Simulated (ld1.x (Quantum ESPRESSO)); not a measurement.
# Europium: generating and testing an ultrasoft potential

Task: generate the file, and judge it by its errors in other configurations, its logarithmic derivatives, its ghosts and its cutoff.

Program: ld1.x (Quantum ESPRESSO) 7.5. Reference atom: PBE, scalar-relativistic, spherical and spin-unpolarised. All values are calculated.

### Step 1. Starting point

The settings as typed:

```
element                 : europium (Eu, Z = 63)
type                    : ultrasoft
frozen core             : [Kr] 4d10
valence charge          : 17
reference configuration : 4f6.5 5s2 5p6 5d0.5 6s2 6p0
partial waves           : 5s (bound): rcut 1.75, rcutus 2.15 bohr; 6s (bound): rcut 1.75, rcutus 2.15 bohr; 5p (bound): rcut 2.40, rcutus 2.75 bohr; 6p (bound, empty): rcut 2.40, rcutus 2.75 bohr; 5d (bound): rcut 1.90, rcutus 2.55 bohr; 5d channel at 1.2 Ry: rcut 1.90, rcutus 2.55 bohr; 4f (bound): rcut 1.10, rcutus 1.35 bohr; 4f channel at -0.05 Ry: rcut 1.10, rcutus 1.35 bohr
local potential         : all-electron potential smoothed inside 1.90 bohr (lloc = -2)
core correction         : not asked for
augmentation charge     : PSQ, radius 0.80 bohr
```

The nodes and maxima of the atom's own shells, from an earlier all-electron run, set the scale for the radii.

All-electron outer shells of the reference configuration (PBE, scalar-relativistic, ld1.x):

```json
{"shell": "4p", "level (eV)": "-261.68", "outermost node (bohr)": "0.30", "outermost maximum (bohr)": "0.55"}
{"shell": "4d", "level (eV)": "-138.06", "outermost node (bohr)": "0.27", "outermost maximum (bohr)": "0.57"}
{"shell": "5s", "level (eV)": "-46.45", "outermost node (bohr)": "0.67", "outermost maximum (bohr)": "1.23"}
{"shell": "5p", "level (eV)": "-25.22", "outermost node (bohr)": "0.72", "outermost maximum (bohr)": "1.39"}
{"shell": "4f", "level (eV)": "-5.42", "outermost node (bohr)": "–", "outermost maximum (bohr)": "0.59"}
{"shell": "6s", "level (eV)": "-3.87", "outermost node (bohr)": "1.65", "outermost maximum (bohr)": "3.51"}
{"shell": "5d", "level (eV)": "-2.11", "outermost node (bohr)": "0.81", "outermost maximum (bohr)": "2.05"}
{"shell": "6p", "level (eV)": "-1.28", "outermost node (bohr)": "1.99", "outermost maximum (bohr)": "4.74"}
```

### Step 2. The generation run

Contents of Eu.in:

```
 &input
   title='Eu', zed=63., rel=1, dft='PBE', iswitch=3,
   config='[Xe] 4f6.5 5d0.5 6s2 6p0',
   nld=4, rlderiv=3.00, eminld=-5.0, emaxld=5.0, deld=0.02
 /
 &inputp
   pseudotype=3, tm=.true., lloc=-2, rcloc=1.90,
   nlcc=.false.,
   which_augfun='PSQ', rmatch_augfun=0.80,
   file_pseudopw='Eu.UPF', file_wfcaegen='ae.wfc', file_wfcncgen='nc.wfc', file_beta='beta', file_chi='chi', file_wfcusgen='us.wfc'
 /
8
5S  1  0   2.00   0.00  1.75  2.15  0.0
6S  2  0   2.00   0.00  1.75  2.15  0.0
5P  2  1   6.00   0.00  2.40  2.75  0.0
6P  3  1   0.00   0.00  2.40  2.75  0.0
5D  3  2   0.50   0.00  1.90  2.55  0.0
5D  3  2   0.00   1.20  1.90  2.55  0.0
4F  4  3   6.50   0.00  1.10  1.35  0.0
4F  4  3   0.00  -0.05  1.10  1.35  0.0
 &test
   configts(1)='4f6.5 5s2 5p6 5d0.5 6s2 6p0'
 /
```

Started as:

```sh
$ ld1.x < Eu.in > Eu.out
```

What the program wrote to Eu.out (without the banner and most projector matrices):

```text
     Program LD1 v.7.5
     --------------------------- All-electron run ----------------------------

     Eu
     scalar relativistic calculation

     atomic number is 63.00
     dft =PBE   lsd =0 sic =0 latt =0  beta=0.20 tr2=1.0E-14
     Exchange-correlation= PBE
                           (   1   4   3   4   0   0   0)
     mesh =1261 r(mesh) = 100.16965 a.u. xmin = -7.00 dx = 0.01250
     1 Ry =  13.60569312 eV, c = 137.03599908

     n l     nl                  e(Ry)          e(Ha)          e(eV)
     1 0     1S 1( 2.00)     -3555.4554     -1777.7277    -48374.4354
     2 0     2S 1( 2.00)      -584.0479      -292.0240     -7946.3765
     2 1     2P 1( 6.00)      -520.3528      -260.1764     -7079.7610
     3 0     3S 1( 2.00)      -128.7343       -64.3671     -1751.5192
     3 1     3P 1( 6.00)      -108.9156       -54.4578     -1481.8723
     4 0     4S 1( 2.00)       -25.7558       -12.8779      -350.4249
     4 1     4P 1( 6.00)       -19.2329        -9.6165      -261.6776
     3 2     3D 1(10.00)       -82.4330       -41.2165     -1121.5581
     5 0     5S 1( 2.00)        -3.4137        -1.7068       -46.4457
     5 1     5P 1( 6.00)        -1.8536        -0.9268       -25.2200
     4 2     4D 1(10.00)       -10.1475        -5.0737      -138.0636
     4 3     4F 1( 6.50)        -0.3984        -0.1992        -5.4206
     5 2     5D 1( 0.50)        -0.1548        -0.0774        -2.1059
     6 0     6S 1( 2.00)        -0.2844        -0.1422        -3.8690
     6 1     6P 1( 0.00)        -0.0944        -0.0472        -1.2841

     final scf error:  8.5E-15 reached in  37 iterations

     Etot =  -21688.051808 Ry,  -10844.025904 Ha, -295080.977339 eV

     Ekin =   23237.188080 Ry,   11618.594040 Ha,  316158.050063 eV
     Encl =  -52852.079745 Ry,  -26426.039872 Ha, -719089.177918 eV
     Eh   =    8410.506874 Ry,    4205.253437 Ha,  114430.775540 eV
     Exc  =    -483.667018 Ry,    -241.833509 Ha,   -6580.625024 eV

     normalization and overlap integrals

     s(1S/1S) =  1.000000  <r> =   0.0223  <r2> =    0.0007  r(max) =   0.0142
     s(2S/2S) =  1.000000  <r> =   0.0951  <r2> =    0.0107  r(max) =   0.0806
     s(2P/2P) =  1.000000  <r> =   0.0839  <r2> =    0.0086  r(max) =   0.0652
     s(3S/3S) =  1.000000  <r> =   0.2495  <r2> =    0.0711  r(max) =   0.2275
     s(3P/3P) =  1.000000  <r> =   0.2480  <r2> =    0.0713  r(max) =   0.2247
     s(4S/4S) =  1.000000  <r> =   0.5657  <r2> =    0.3611  r(max) =   0.5256
     s(4P/4P) =  1.000000  <r> =   0.5989  <r2> =    0.4078  r(max) =   0.5526
     s(3D/3D) =  1.000000  <r> =   0.2260  <r2> =    0.0600  r(max) =   0.1839
     s(5S/5S) =  1.000000  <r> =   1.3704  <r2> =    2.1132  r(max) =   1.2298
     s(5P/5P) =  1.000000  <r> =   1.6098  <r2> =    2.9480  r(max) =   1.3936
     s(4D/4D) =  1.000000  <r> =   0.6528  <r2> =    0.4945  r(max) =   0.5737
     s(4F/4F) =  1.000000  <r> =   0.9302  <r2> =    1.1708  r(max) =   0.5882
     s(5D/5D) =  1.000000  <r> =   3.0699  <r2> =   11.7970  r(max) =   2.0531
     s(6S/6S) =  1.000000  <r> =   4.1459  <r2> =   19.5426  r(max) =   3.5144
     s(6P/6P) =  1.000000  <r> =   5.8351  <r2> =   39.2733  r(max) =   4.7439

     ------------------------ End of All-electron run ------------------------

     --------------------- Generating US pseudopotential ---------------------

      Generating local potential from pseudized AE potential:
      Matching radius rcloc =   1.9000
      Enforcing V''(0)=0 (lloc=-2)

      Local pseudo, rcloc= 1.881 Estimated cut-off energy=     8.97 Ry
      Wfc-us  5S rcutus= 2.132  Estimated cut-off energy=    12.05 Ry
      Wfc-us  6S rcutus= 2.132  Estimated cut-off energy=    24.03 Ry
      Wfc-us  5P rcutus= 2.737  Estimated cut-off energy=    11.54 Ry
      Wfc-us  6P rcutus= 2.737  Estimated cut-off energy=    21.54 Ry
      Wfc-us  5D rcutus= 2.539  Estimated cut-off energy=    17.49 Ry
      Wfc-us  5D rcutus= 2.539  Estimated cut-off energy=    25.22 Ry
      Wfc-us  4F rcutus= 1.359  Estimated cut-off energy=    85.82 Ry
      Wfc-us  4F rcutus= 1.359  Estimated cut-off energy=    89.55 Ry

     Q pseudized with Bessel functions
     Expected ecutrho=     823.7562 due to l1=  3   l2=  3

     ------------------- End of pseudopotential generation -------------------

     [... the all-electron block is printed once more ...]


     Computing logarithmic derivative in   3.00607
     Computing logarithmic derivative in   3.00607
     Computing the partial wave expansion
     R is outside the sphere for l=    0 j= 0.00
     R is outside the sphere for l=    0 j= 0.00
     R is outside the sphere for l=    1 j= 0.00
     R is outside the sphere for l=    1 j= 0.00
     R is outside the sphere for l=    2 j= 0.00
     R is outside the sphere for l=    2 j= 0.00
     R is outside the sphere for l=    3 j= 0.00
     R is outside the sphere for l=    3 j= 0.00

     ---------------------- Testing the pseudopotential ----------------------

     Eu
     scalar relativistic calculation

     atomic number is 63.00   valence charge is 17.00
     dft =PBE   lsd =0 sic =0 latt =0  beta=0.20 tr2=1.0E-14
     mesh =1261 r(mesh) = 100.16965 xmin = -7.00 dx = 0.01250

     n l     nl             e AE (Ry)        e PS (Ry)    De AE-PS (Ry)
     4 3     4F   1( 6.50)       -0.39840       -0.39825       -0.00015
     1 0     5S   1( 2.00)       -3.41370       -3.41361       -0.00009
     2 1     5P   1( 6.00)       -1.85364       -1.85357       -0.00007
     3 2     5D   1( 0.50)       -0.15478       -0.15476       -0.00003
     2 0     6S   1( 2.00)       -0.28437       -0.28435       -0.00002
     3 1     6P   1( 0.00)       -0.09438       -0.09437       -0.00001

     eps = 6.1E-15  iter = 10

     Etot =  -21688.051808 Ry,  -10844.025904 Ha, -295080.977339 eV
     Etotps =  -190.159876 Ry,     -95.079938 Ha,   -2587.256917 eV

     Ekin =      58.613184 Ry,      29.306592 Ha,     797.472999 eV
     Encl =    -400.430660 Ry,    -200.215330 Ha,   -5448.136683 eV
     Ehrt =     175.254379 Ry,      87.627189 Ha,    2384.457298 eV
     Ecxc =     -20.739379 Ry,     -10.369689 Ha,    -282.173625 eV
     Epseu=      -2.857400 Ry,      -1.428700 Ha,     -38.876907 eV

     ---------------------- End of pseudopotential test ----------------------
```

Wall time 3.4 s (1 thread, shared host). This counts the later configuration tests of the new file too.

All-electron and pseudo partial waves u(r) = r·R(r), from the program's wave files:

| r (bohr) | 6p AE | 6p PS |
| --- | --- | --- |
| 0.138 | 0.0529 | 0.0180 |
| 0.275 | 0.0081 | 0.0688 |
| 0.413 | -0.0976 | 0.1449 |
| 0.550 | -0.0881 | 0.2336 |
| 0.688 | -0.0105 | 0.3223 |
| 0.825 | 0.0745 | 0.3968 |
| 0.963 | 0.1392 | 0.4472 |
| 1.100 | 0.1752 | 0.4662 |
| 1.238 | 0.1851 | 0.4521 |
| 1.375 | 0.1740 | 0.4081 |
| 1.513 | 0.1474 | 0.3401 |
| 1.650 | 0.1108 | 0.2581 |
| 1.788 | 0.0678 | 0.1701 |
| 1.925 | 0.0220 | 0.0855 |
| 2.062 | -0.0246 | 0.0093 |
| 2.200 | -0.0709 | -0.0563 |
| 2.338 | -0.1155 | -0.1110 |
| 2.475 | -0.1573 | -0.1566 |
| 2.613 | -0.1967 | -0.1967 |
| 2.750 | -0.2329 | -0.2329 |
| 2.888 | -0.2664 | -0.2664 |
| 3.025 | -0.2967 | -0.2967 |
| 3.162 | -0.3240 | -0.3240 |
| 3.300 | -0.3486 | -0.3486 |
| 3.438 | -0.3705 | -0.3705 |
| 3.575 | -0.3894 | -0.3894 |

### Step 3. Configuration tests

Contents of Eu.test.in:

```
 &input
   title='Eu', zed=63., rel=1, dft='PBE', iswitch=2,
   config='[Xe] 4f6.5 5d0.5 6s2 6p0'
 /
 &test
   file_pseudo='Eu.UPF', nconf=8,
   configts(1)='4f6.5 5s2 5p6 5d0.5 6s2 6p0',
   configts(2)='4f7 5s2 5p6 5d0 6s2 6p0',
   configts(3)='4f7 5s2 5p6 5d0 6s1 6p0',
   configts(4)='4f7 5s2 5p6 5d0 6s0 6p0',
   configts(5)='4f7 5s2 5p6 5d0 6s0 6p2',
   configts(6)='4f7 5s2 5p6 5d1 6s0 6p0',
   configts(7)='4f8 5s2 5p6 5d0 6s0 6p0',
   configts(8)='4f7 5s2 5p6 5d0.5 6s1.5 6p0'
 /
```

Started as:

```sh
$ ld1.x < Eu.test.in > Eu.test.out
```

Eu.test.out, the pseudopotential blocks, each with the warnings that came before it:

```text
     ---------------------- Testing the pseudopotential ----------------------

     Eu
     scalar relativistic calculation

     atomic number is 63.00   valence charge is 17.00
     dft =PBE   lsd =0 sic =0 latt =0  beta=0.20 tr2=1.0E-14
     mesh =1261 r(mesh) = 100.16965 xmin = -7.00 dx = 0.01250

     n l     nl             e AE (Ry)        e PS (Ry)    De AE-PS (Ry)
     4 3     4F   1( 6.50)       -0.39840       -0.39825       -0.00015
     1 0     5S   1( 2.00)       -3.41370       -3.41361       -0.00009
     2 1     5P   1( 6.00)       -1.85364       -1.85357       -0.00007
     3 2     5D   1( 0.50)       -0.15478       -0.15476       -0.00003
     2 0     6S   1( 2.00)       -0.28437       -0.28435       -0.00002
     3 1     6P   1( 0.00)       -0.09438       -0.09437       -0.00001

     eps = 9.4E-15  iter = 10

     Etot =  -21688.051808 Ry,  -10844.025904 Ha, -295080.977338 eV
     Etotps =  -190.159876 Ry,     -95.079938 Ha,   -2587.256923 eV

     Ekin =      58.613184 Ry,      29.306592 Ha,     797.472995 eV
     Encl =    -400.430661 Ry,    -200.215330 Ha,   -5448.136687 eV
     Ehrt =     175.254379 Ry,      87.627190 Ha,    2384.457302 eV
     Ecxc =     -20.739379 Ry,     -10.369689 Ha,    -282.173625 eV
     Epseu=      -2.857400 Ry,      -1.428700 Ha,     -38.876908 eV

     ---------------------- End of pseudopotential test ----------------------

     ---------------------- Testing the pseudopotential ----------------------

     Eu
     [...]
     n l     nl             e AE (Ry)        e PS (Ry)    De AE-PS (Ry)
     4 3     4F   1( 7.00)       -0.19965       -0.19515       -0.00451
     1 0     5S   1( 2.00)       -3.28277       -3.28299        0.00022
     2 1     5P   1( 6.00)       -1.74730       -1.75060        0.00330
     3 2     5D   1( 0.00)       -0.11443       -0.11556        0.00114
     2 0     6S   1( 2.00)       -0.26626       -0.26491       -0.00135
     3 1     6P   1( 0.00)       -0.08792       -0.08802        0.00010

     eps = 6.7E-15  iter = 13

     Etot =  -21688.134426 Ry,  -10844.067213 Ha, -295082.101416 eV
     Etotps =  -190.239244 Ry,     -95.119622 Ha,   -2588.336776 eV
     dEtot_ae =      -0.082618 Ry
     dEtot_ps =      -0.079368 Ry,   Delta E=      -0.003251 Ry

     [...]
     ---------------------- End of pseudopotential test ----------------------

     ---------------------- Testing the pseudopotential ----------------------

     Eu
     [...]
     n l     nl             e AE (Ry)        e PS (Ry)    De AE-PS (Ry)
     4 3     4F   1( 7.00)       -0.65419       -0.65281       -0.00138
     1 0     5S   1( 2.00)       -3.74202       -3.74309        0.00107
     2 1     5P   1( 6.00)       -2.20537       -2.20923        0.00386
     3 2     5D   1( 0.00)       -0.52385       -0.52530        0.00145
     2 0     6S   1( 1.00)       -0.62670       -0.62555       -0.00114
     3 1     6P   1( 0.00)       -0.39243       -0.39225       -0.00018

     eps = 5.5E-15  iter = 17

     Etot =  -21687.692061 Ry,  -10843.846031 Ha, -295076.082731 eV
     Etotps =  -189.798074 Ry,     -94.899037 Ha,   -2582.334343 eV
     dEtot_ae =       0.359747 Ry
     dEtot_ps =       0.361803 Ry,   Delta E=      -0.002056 Ry

     [...]
     ---------------------- End of pseudopotential test ----------------------

     ---------------------- Testing the pseudopotential ----------------------

     Eu
     [...]
     n l     nl             e AE (Ry)        e PS (Ry)    De AE-PS (Ry)
     4 3     4F   1( 7.00)       -1.18690       -1.18985        0.00295
     1 0     5S   1( 2.00)       -4.28010       -4.28323        0.00313
     2 1     5P   1( 6.00)       -2.73905       -2.74488        0.00583  !
     3 2     5D   1( 0.00)       -1.00115       -1.00426        0.00311
     2 0     6S   1( 0.00)       -1.02646       -1.02684        0.00038
     3 1     6P   1( 0.00)       -0.72712       -0.72769        0.00057

     eps = 4.5E-15  iter = 13

     Etot =  -21686.866256 Ry,  -10843.433128 Ha, -295064.847080 eV
     Etotps =  -188.972377 Ry,     -94.486189 Ha,   -2571.100175 eV
     dEtot_ae =       1.185552 Ry
     dEtot_ps =       1.187499 Ry,   Delta E=      -0.001947 Ry

     [...]
     ---------------------- End of pseudopotential test ----------------------

     ---------------------- Testing the pseudopotential ----------------------

     Eu
     [...]
     n l     nl             e AE (Ry)        e PS (Ry)    De AE-PS (Ry)
     4 3     4F   1( 7.00)       -0.38468       -0.38753        0.00286
     1 0     5S   1( 2.00)       -3.47462       -3.47743        0.00281
     2 1     5P   1( 6.00)       -1.93649       -1.94164        0.00515  !
     3 2     5D   1( 0.00)       -0.25182       -0.25381        0.00199
     2 0     6S   1( 0.00)       -0.36517       -0.36451       -0.00066
     3 1     6P   1( 2.00)       -0.16672       -0.16670       -0.00002

     eps = 5.0E-15  iter = 17

     Etot =  -21687.757352 Ry,  -10843.878676 Ha, -295076.971059 eV
     Etotps =  -189.864124 Ry,     -94.932062 Ha,   -2583.233003 eV
     dEtot_ae =       0.294456 Ry
     dEtot_ps =       0.295753 Ry,   Delta E=      -0.001297 Ry

     [...]
     ---------------------- End of pseudopotential test ----------------------

     ---------------------- Testing the pseudopotential ----------------------

     Eu
     [...]
     n l     nl             e AE (Ry)        e PS (Ry)    De AE-PS (Ry)
     4 3     4F   1( 7.00)       -0.52805       -0.53306        0.00501  !
     1 0     5S   1( 2.00)       -3.60834       -3.61097        0.00263
     2 1     5P   1( 6.00)       -2.07985       -2.08424        0.00439
     3 2     5D   1( 1.00)       -0.44008       -0.44125        0.00117
     2 0     6S   1( 0.00)       -0.56935       -0.56802       -0.00133
     3 1     6P   1( 0.00)       -0.35124       -0.35095       -0.00029

     eps = 7.9E-15  iter = 13

     Etot =  -21687.575657 Ry,  -10843.787828 Ha, -295074.498964 eV
     Etotps =  -189.684163 Ry,     -94.842082 Ha,   -2580.784518 eV
     dEtot_ae =       0.476152 Ry
     dEtot_ps =       0.475713 Ry,   Delta E=       0.000439 Ry

     [...]
     ---------------------- End of pseudopotential test ----------------------

     BEWARE! Errors in PS-KS equations
     Warning: n=1, l=0 expected 0 nodes, found 1
     Warning: n=2, l=0 expected 1 nodes, found 2
     Warning: n=2, l=1 expected 0 nodes, found 1
     ---------------------- Testing the pseudopotential ----------------------

     Eu
     [...]
     n l     nl             e AE (Ry)        e PS (Ry)    De AE-PS (Ry)
     4 3     4F   1( 8.00)       -0.25317       -0.00846       -0.24470  !
     1 0     5S   1( 2.00)       -3.41679       -1.06582       -2.35097  !
     2 1     5P   1( 6.00)       -1.92342       -1.92342        0.00000
     3 2     5D   1( 0.00)       -0.37376       -0.37376        0.00000
     2 0     6S   1( 0.00)       -0.53185       -0.53185        0.00000
     3 1     6P   1( 0.00)       -0.32737       -0.32737        0.00000

     eps = 6.5E-15  iter = 17

     Etot =  -21687.550412 Ry,  -10843.775206 Ha, -295074.155500 eV
     Etotps =   -13.739859 Ry,      -6.869930 Ha,    -186.940311 eV
     dEtot_ae =       0.501396 Ry
     dEtot_ps =     176.420017 Ry,   Delta E=    -175.918621 Ry

     [...]
     ---------------------- End of pseudopotential test ----------------------

     ---------------------- Testing the pseudopotential ----------------------

     Eu
     [...]
     n l     nl             e AE (Ry)        e PS (Ry)    De AE-PS (Ry)
     4 3     4F   1( 7.00)       -0.15962       -0.15799       -0.00163
     1 0     5S   1( 2.00)       -3.23919       -3.24002        0.00083
     2 1     5P   1( 6.00)       -1.70673       -1.71011        0.00338
     3 2     5D   1( 0.50)       -0.09278       -0.09365        0.00087
     2 0     6S   1( 1.50)       -0.25218       -0.25071       -0.00147
     3 1     6P   1( 0.00)       -0.08195       -0.08192       -0.00002

     eps = 4.1E-15  iter = 18

     Etot =  -21688.056553 Ry,  -10844.028277 Ha, -295081.041895 eV
     Etotps =  -190.162538 Ry,     -95.081269 Ha,   -2587.293140 eV
     dEtot_ae =      -0.004745 Ry
     dEtot_ps =      -0.002662 Ry,   Delta E=      -0.002083 Ry

     [...]
     ---------------------- End of pseudopotential test ----------------------
```

1 test gave no usable energy difference (4f8 5s2 5p6 5d0 6s0 6p0).

The tests as a table, with energies relative to 4f6.5 5s2 5p6 5d0.5 6s2 6p0.

| valence configuration | charge | ΔE all-electron (eV) | error AE − PS (meV) |
| --- | --- | --- | --- |
| 4f7 5s2 5p6 5d0 6s2 6p0 | 0 | -1.124 | -44 |
| 4f7 5s2 5p6 5d0 6s1 6p0 | +1 | 4.895 | -28 |
| 4f7 5s2 5p6 5d0 6s0 6p0 | +2 | 16.130 | -26 |
| 4f7 5s2 5p6 5d0 6s0 6p2 | 0 | 4.006 | -18 |
| 4f7 5s2 5p6 5d1 6s0 6p0 | +1 | 6.478 | +6.0 |
| 4f7 5s2 5p6 5d0.5 6s1.5 6p0 | 0 | -0.065 | -28 |

### Step 4. Does it scatter like the atom?

Taken from the files of the generation run. The phase is arctan(r·u′/u) with u = r·R, unwrapped, with energies in Ry. A pole is an energy at which the radial function vanishes at the test radius. The pseudo phase is shifted by a multiple of π to meet the all-electron one at the reference energy. Levels narrower than the energy grid can be missing from the poles. Left out: s, p, where the overlap operator is not positive , so their phases aren't trusted. The last column is the largest difference on the grid between −1 and +1 Ry.

| channel | radius (bohr) | reference (Ry) | poles AE | poles PS | window around the reference with phases within 0.05 rad (Ry) | largest difference near zero (rad) |
| --- | --- | --- | --- | --- | --- | --- |
| d | 3.01 | -0.15 | 0.58 | 0.58 | the whole range | 0.000 |
| f | 3.01 | -0.40 | -0.37, 3.28 | -0.37, 3.29 | the whole range | 0.000 |

Phases (rad) along the scan:

| E (Ry) | f AE | f PS | d AE | d PS |
| --- | --- | --- | --- | --- |
| -5.00 | 1.430 | 1.430 | 1.419 | 1.419 |
| -4.48 | 1.423 | 1.423 | 1.410 | 1.410 |
| -3.96 | 1.415 | 1.415 | 1.399 | 1.399 |
| -3.44 | 1.406 | 1.406 | 1.385 | 1.385 |
| -2.92 | 1.394 | 1.394 | 1.367 | 1.367 |
| -2.40 | 1.379 | 1.379 | 1.343 | 1.343 |
| -1.88 | 1.360 | 1.360 | 1.306 | 1.306 |
| -1.36 | 1.333 | 1.333 | 1.242 | 1.242 |
| -0.84 | 1.284 | 1.284 | 1.088 | 1.088 |
| -0.32 | -1.727 | -1.727 | 0.199 | 0.199 |
| 0.20 | -1.927 | -1.927 | -1.367 | -1.367 |
| 0.72 | -2.109 | -2.109 | -1.613 | -1.613 |
| 1.24 | -2.685 | -2.685 | -1.733 | -1.733 |
| 1.76 | -4.005 | -4.004 | -1.863 | -1.863 |
| 2.28 | -4.471 | -4.470 | -2.124 | -2.127 |
| 2.80 | -4.630 | -4.629 | -3.082 | -3.106 |
| 3.32 | -4.719 | -4.717 | -4.175 | -4.191 |
| 3.84 | -4.789 | -4.785 | -4.463 | -4.472 |
| 4.36 | -4.866 | -4.858 | -4.576 | -4.585 |
| 4.88 | -4.992 | -4.969 | -4.639 | -4.648 |

### Step 5. Plane-wave convergence, by spherical Bessel functions

A separate test, outside the generator: the pseudo-atom's Hamiltonian at the reference potential is diagonalised in spherical Bessel functions j_l(qr) that vanish at 20 bohr, with q² up to the cutoff.

No cutoffs are read. The overlap operator is not positive in s, p (lowest eigenvalue -3.132), so the test is not defined there. The ghost test is not conclusive.

### Step 6. What came out

| quantity | value |
| --- | --- |
| cutoffs | not determined |
| bound ghosts | not determined |
| largest test error (AE − PS) | -44 meV, for 4f7 5s2 5p6 5d0 6s2 6p0 (1 test unsolved) |
| largest phase difference near zero energy, channels read | 0.000 rad |
| lowest eigenvalue of the overlap (Bessel basis) | -3.132 (s) |
| density cutoff estimated by the generator | 824 Ry |

The overlap operator is not positive definite in s, p, so a plane-wave run would break down once the basis is large enough. The worst unpolarised test, 4f7 5s2 5p6 5d0 6s2 6p0, is off by 44 meV on 1.1 eV; by total energies transferability rates as fair where solved. Of the tests 1 gave no usable energy difference, which is a warning in itself. No cutoffs are read. Ghosts could not be judged. Near zero energy the phases of the channels with partial waves that could be evaluated agree within 0.001 rad.
